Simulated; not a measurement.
**AlGaNH (triplet): relaxing a cheap start**

Computed with an electronic-structure code, Gaussian basis. Level: UKS PBE0/def2-TZVP.

## 1. Starting geometry

4 atoms, charge 0, spin multiplicity 3.

Atoms are counted from 1 here; the program's logs count them from 0.

Bond lengths: Ga1–Al2 2.607 Å, Al2–N3 1.715 Å, N3–H4 1.016 Å. Angles: Ga1–Al2–N3 176.1°, Al2–N3–H4 123.5°.

Geometry (Å):

```tsv
atom	x (Å)	y (Å)	z (Å)
Ga1	-2.96225	-0.19275	-0.00200
Al2	-0.35601	-0.14862	-0.00112
N3	1.35683	-0.23754	-0.00113
H4	1.96143	0.57891	0.00425
```

The start was built by rule and, where that kept it together, relaxed with GFN2-xTB. Sticks and bond lists go by distance. No spin-orbit coupling is included. 

## 2. The run

The input, in.yaml:

```yaml
crystal:
  periodic: [false, false, false]
  atoms:
    - {symbol: Ga, position_ang: [-2.962247, -0.192754, -0.001996]}
    - {symbol: Al, position_ang: [-0.356011, -0.148620, -0.001120]}
    - {symbol: N, position_ang: [1.356831, -0.237539, -0.001134]}
    - {symbol: H, position_ang: [1.961427, 0.578913, 0.004251]}
basis:
  gaussian: {orbitals: def2-TZVP}
magnetization: {spin_polarized: true, initial_magnetization: 2}
hamiltonian: {xc: pbe0}
relax: {f_tol: 0.004, max_steps: 80}
```

On the command line:

```console
> dft run in.yaml --threads 1 --pin off --events-out ev --progress --plain --max-ram 2176MiB
```

**Question.** How long does this run take on 1 thread of AMD EPYC 9R45, shared host, and how much memory does it need?

About 65 s, with a peak of 0.47 GiB.
